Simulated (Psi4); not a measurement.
# C3H8Si (SMILES CC(C)[SiH]) at BP86/cc-pVTZ (density fitting, sweep point 3)

What is the energy change on altering one bond length of C3H8Si at BP86/cc-pVTZ (density fitting, sweep point 3)? The job is set up through a Python script.

The calculation is run with Psi4 1.11.

## 1. Starting point

The species is C3H8Si (12 atoms), meant as a singlet with charge 0. As SMILES, `CC(C)[SiH]`. The coordinates come from a PBE0-D4/def2-TZVP relaxation. This is one conformer, not always the lowest.

Bond lengths: C1–C2 1.513 Å, C2–C3 1.532 Å, C2–Si4 1.900 Å, C1–H5 1.093 Å, C1–H6 1.093 Å, C1–H7 1.096 Å, C2–H8 1.091 Å, C3–H9 1.089 Å, C3–H10 1.146 Å, C3–H11 1.090 Å, Si4–H12 1.529 Å. Some angles: C1–C2–C3 114.4°, C1–C2–Si4 122.7°, C3–C2–Si4 84.0°, C1–C2–H8 111.2°, C3–C2–H8 110.2°, Si4–C2–H8 111.4°, C2–C1–H5 111.1°, C2–C1–H6 110.7°, C2–C1–H7 112.0°, C2–C3–H9 112.0°.

## 2. A single-point energy at BP86/cc-pVTZ (density fitting, sweep point 3)

c3h8si.py reads:

```python
import psi4

psi4.set_memory(1600000000)
psi4.set_num_threads(1)
psi4.set_output_file('psi4.out', False)

molecule = psi4.geometry("""
0 1
C     -0.253100     0.907000    -1.062800
C      0.097600    -0.436300    -0.460200
C      0.789900    -0.357500     0.904100
Si    -1.169000    -1.505700     0.467600
H     -0.840100     0.787500    -1.976500
H     -0.850600     1.498900    -0.364400
H      0.640200     1.486400    -1.322400
H      0.694200    -1.034400    -1.150400
H      0.750400     0.645900     1.325000
H      0.284700    -1.010900     1.698600
H      1.807500    -0.747500     0.908500
H     -1.874800    -0.288600     1.067000
symmetry c1
""")

psi4.set_options({
    'puream': True,
    'scf_type': 'df',
    'dft_radial_points': 99,
    'dft_spherical_points': 590,
})

energy_value, wavefunction = psi4.energy("bp86/cc-pVTZ", return_wfn=True)
print(f'bp86/cc-pVTZ energy: {energy_value:.10f} Eh')
```

Command:

```bash
$ python c3h8si.py
```

psi4.out:

```text
[...]
  Running in c1 symmetry.
[...]
  Nuclear repulsion =  159.990973078613564
[...]
  Multiplicity = 1
[...]
  Nalpha       = 20
  Nbeta        = 20
[...]
    Number of basis functions: 236
[...]
   @DF-RKS iter   1:  -407.87837289799035    2.77870e-01   5.11698e-03 ADIIS/DIIS
[...]
   @DF-RKS iter  10:  -408.63578650811820   -1.03109e-07   2.89597e-07 DIIS
[...]
    Orbital Energies [Eh]
    ---------------------
    Doubly Occupied:
       1A    -65.465253     2A     -9.932892     3A     -9.903147
       4A     -9.893599     5A     -5.050186     6A     -3.467606
       7A     -3.459311     8A     -3.456255     9A     -0.739282
      10A     -0.644330    11A     -0.537505    12A     -0.468381
      13A     -0.426785    14A     -0.379603    15A     -0.365732
      16A     -0.347056    17A     -0.327176    18A     -0.314505
      19A     -0.247581    20A     -0.190637
[...]
  @DF-RKS Final Energy:  -408.63578650811820
   => Energetics <=
    Nuclear Repulsion Energy =            159.9909730786135640
    One-Electron Energy =                -877.3453321061499537
    Two-Electron Energy =                 348.8831634951026217
    DFT Exchange-Correlation Energy =     -40.1645909756844546
    Empirical Dispersion Energy =           0.0000000000000000
    VV10 Nonlocal Energy =                  0.0000000000000000
    Total Energy =                       -408.6357865081182013
[...]
 Multipole Moments:
 ------------------------------------------------------------------------------------
     Multipole            Electronic (a.u.)      Nuclear  (a.u.)        Total (a.u.)
 ------------------------------------------------------------------------------------
 L = 1.  Multiply by 2.5417464519 to convert [e a0] to [Debye]
 Dipole X            :         -2.5163742            3.1032795            0.5869053
 Dipole Y            :         -4.9031584            5.3365084            0.4333500
 Dipole Z            :          0.3274135           -0.4259612           -0.0985478
 Magnitude           :                                                    0.7361805
[...]
```

Standard output:

```text
bp86/cc-pVTZ energy: -408.6357865081 Eh
```

Run time: 2.5 min. Hardware: 1 thread of Intel Xeon Platinum 8259CL at 2.50GHz (Skylake/Cascade Lake), shared host; peak memory 1.4 GiB.

## 3. The distorted shape at the same level

calc.py reads:

```python
import psi4

psi4.set_memory(1600000000)
psi4.set_num_threads(1)
psi4.set_output_file('c3h8si.out', False)

m = psi4.geometry("""
C     -0.533652     1.981609    -1.544866
C      0.097600    -0.436300    -0.460200
C      0.789900    -0.357500     0.904100
Si    -1.169000    -1.505700     0.467600
H     -1.120652     1.862109    -2.458566
H     -1.131152     2.573509    -0.846466
H      0.359648     2.561009    -1.804466
H      0.694200    -1.034400    -1.150400
H      0.750400     0.645900     1.325000
H      0.284700    -1.010900     1.698600
H      1.807500    -0.747500     0.908500
H     -1.874800    -0.288600     1.067000
symmetry c1
""")

options = {'reference': 'rks', 'puream': True, 'scf_type': 'df', 'dft_radial_points': 99, 'dft_spherical_points': 590}
psi4.set_options(options)

e = psi4.energy("bp86/cc-pVTZ")
print('E =', round(e, 9))
for k, v in sorted(psi4.core.scalar_variables().items()):
    print(f'{k:45s} {v:18.10f}')
```

Command:

```bash
$ python calc.py
```

c3h8si.out:

```text
[...]
  Running in c1 symmetry.
[...]
  Nuclear repulsion =  142.328841889915054
[...]
  Multiplicity = 1
[...]
  Nalpha       = 20
  Nbeta        = 20
[...]
    Number of basis functions: 236
[...]
   @DF-RKS iter   1:  -407.00071797311142    6.41473e-01   6.51384e-03 ADIIS/DIIS
[...]
   @DF-RKS iter  14:  -408.49923811620289   -2.85755e-08   7.55764e-07 DIIS
[...]
    Orbital Energies [Eh]
    ---------------------
    Doubly Occupied:
       1A    -65.478457     2A     -9.939421     3A     -9.933566
       4A     -9.914658     5A     -5.062609     6A     -3.480055
       7A     -3.471459     8A     -3.469171     9A     -0.723685
      10A     -0.605138    11A     -0.552325    12A     -0.466615
      13A     -0.412921    14A     -0.359785    15A     -0.349657
      16A     -0.345560    17A     -0.344207    18A     -0.258421
      19A     -0.235840    20A     -0.194778
[...]
  @DF-RKS Final Energy:  -408.49923811620289
   => Energetics <=
    Nuclear Repulsion Energy =            142.3288418899150543
    One-Electron Energy =                -841.9156323484830864
    Two-Electron Energy =                 331.0507579007547747
    DFT Exchange-Correlation Energy =     -39.9632055583897028
    Empirical Dispersion Energy =           0.0000000000000000
    VV10 Nonlocal Energy =                  0.0000000000000000
    Total Energy =                       -408.4992381162028892
[...]
 Multipole Moments:
 ------------------------------------------------------------------------------------
     Multipole            Electronic (a.u.)      Nuclear  (a.u.)        Total (a.u.)
 ------------------------------------------------------------------------------------
 L = 1.  Multiply by 2.5417464519 to convert [e a0] to [Debye]
 Dipole X            :         -2.3013785            2.7543216            0.4529431
 Dipole Y            :         -6.5179688            6.6731352            0.1551663
 Dipole Z            :          1.2455497           -1.0255675            0.2199821
 Magnitude           :                                                    0.5269024
[...]
```

On the terminal:

```text
E = -408.499238116
CURRENT ENERGY                                   -408.4992381162
CURRENT REFERENCE ENERGY                         -408.4992381162
DD SOLVATION ENERGY                                 0.0000000000
DFT FUNCTIONAL TOTAL ENERGY                      -408.4992381162
DFT TOTAL ENERGY                                 -408.4992381162
DFT VV10 ENERGY                                     0.0000000000
DFT XC ENERGY                                     -39.9632055584
GRID ELECTRONS ALPHA                               20.0000022186
GRID ELECTRONS BETA                                20.0000022186
GRID ELECTRONS TOTAL                               40.0000044372
NUCLEAR REPULSION ENERGY                          142.3288418899
ONE-ELECTRON ENERGY                              -841.9156323485
PCM POLARIZATION ENERGY                             0.0000000000
PE ENERGY                                           0.0000000000
SCF ITERATION ENERGY                             -408.4992381162
SCF ITERATIONS                                     14.0000000000
SCF TOTAL ENERGY                                 -408.4992381162
TWO-ELECTRON ENERGY                               331.0507579008
XC GRID RADIAL POINTS                              99.0000000000
XC GRID SPHERICAL POINTS                          590.0000000000
XC GRID TOTAL POINTS                           662207.0000000000
```

Wall time 2.9 min (1 thread of Intel Xeon Platinum 8259CL at 2.50GHz (Skylake/Cascade Lake), shared host); peak memory 1.4 GiB.

## 4. What came out

Level: BP86/cc-pVTZ (density fitting, sweep point 3).

| quantity | value |
| --- | --- |
| first shape: total energy | -408.63579 Eh |
| first shape: dipole moment | 1.87 D |
| first shape: HOMO energy | -5.19 eV |
| first shape: LUMO energy | -2.28 eV |
| first shape: HOMO–LUMO gap | 2.91 eV |
| distorted shape: total energy | -408.49924 Eh |
| distorted shape: dipole moment | 1.34 D |
| distorted shape: HOMO energy | -5.30 eV |
| distorted shape: LUMO energy | -3.40 eV |
| distorted shape: HOMO–LUMO gap | 1.90 eV |
| energy change with the C1–C2 bond stretched from 1.513 to 2.724 Å | 3.716 eV |

In words: One bond (distorted shape) is far stretched, which a spin-restricted single reference describes badly; a broken-symmetry solution may lie lower. With the C1–C2 bond stretched from 1.513 to 2.724 Å the energy rises by 3.72 eV (359 kJ/mol). The first shape isn't relaxed at this level, so the change isn't measured from a minimum. A restricted reference can't describe the breaking bond well at this length.
